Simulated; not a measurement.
I need a comparison of dispersion corrections of CH₄F₂NSi, SMILES [CH2][Si](N)(F)F. Use the DFT code, driven from Python. Use (for the species named): revPBE, def2-SVP basis, multiplicity 2, D3BJ dispersion.

```xyz
9

C    -0.7172    1.1412   -0.6140
Si    0.4634   -0.0134   -0.1658
N    -0.1028   -0.9234    1.1309
F     0.7871   -1.0320   -1.3578
F     1.8324    0.6854    0.2422
H    -1.1409    1.8900    0.1152
H    -1.0740    1.2403   -1.6463
H    -0.6922   -1.5865    0.7733
H     0.7328   -1.4480    1.5052
```

`ch4f2nsi.py`
```python
"""Size of D3 and D4 in CH4F2NSi."""

import logging
import sys
import warnings

import dft as az

logging.basicConfig(stream=sys.stdout, format="[%(levelname)s] %(message)s")
log = logging.getLogger("ch4f2nsi")
log.setLevel(logging.INFO)

warnings.simplefilter("ignore", az.DeckWarning)

geometry_ang = [
    ("C", (-0.7172, 1.1412, -0.614)),
    ("Si", (0.4634, -0.0134, -0.1658)),
    ("N", (-0.1028, -0.9234, 1.1309)),
    ("F", (0.7871, -1.032, -1.3578)),
    ("F", (1.8324, 0.6854, 0.2422)),
    ("H", (-1.1409, 1.89, 0.1152)),
    ("H", (-1.074, 1.2403, -1.6463)),
    ("H", (-0.6922, -1.5865, 0.7733)),
    ("H", (0.7328, -1.448, 1.5052)),
]
geometry = az.Crystal.molecule()
for symbol, xyz in geometry_ang:
    geometry = geometry.atom(symbol, xyz)

calc = geometry.calculation().basis(gaussian="def2-SVP").spin("collinear", total=1)
for name in ["revpbe", "pbe"]:
    for correction in ("d3bj", "d4"):
        report = calc.functional(name, dispersion=correction).run().report
        log.info(f"{name:8s} {correction:5s} total {report['free_energy_ev']:.5f} eV, of which dispersion {1000 * report['dispersion']['energy']['ev']:.2f} meV")
```

Output of `python ch4f2nsi.py`:
```text
[INFO] revpbe   d3bj  total -15892.91044 eV, of which dispersion -427.67 meV
[INFO] revpbe   d4    total -15893.05722 eV, of which dispersion -574.45 meV
[INFO] pbe      d3bj  total -15884.55338 eV, of which dispersion -168.66 meV
[INFO] pbe      d4    total -15884.56427 eV, of which dispersion -179.55 meV
```

Reading the output:
- Total energies depend on the basis set; only differences at equal settings carry meaning.
- The geometry is a force-field or estimated start, not a minimum of this method, and the basis set is short of its limit. D4 holds the three-body term, and d3bj doesn't.
- The run takes the species as open-shell (spin multiplicity 2), which needn't be its ground state.
- Run time: 12 s on 1 thread of Arm Neoverse V2, on a shared host, peak memory 0.21 GiB.
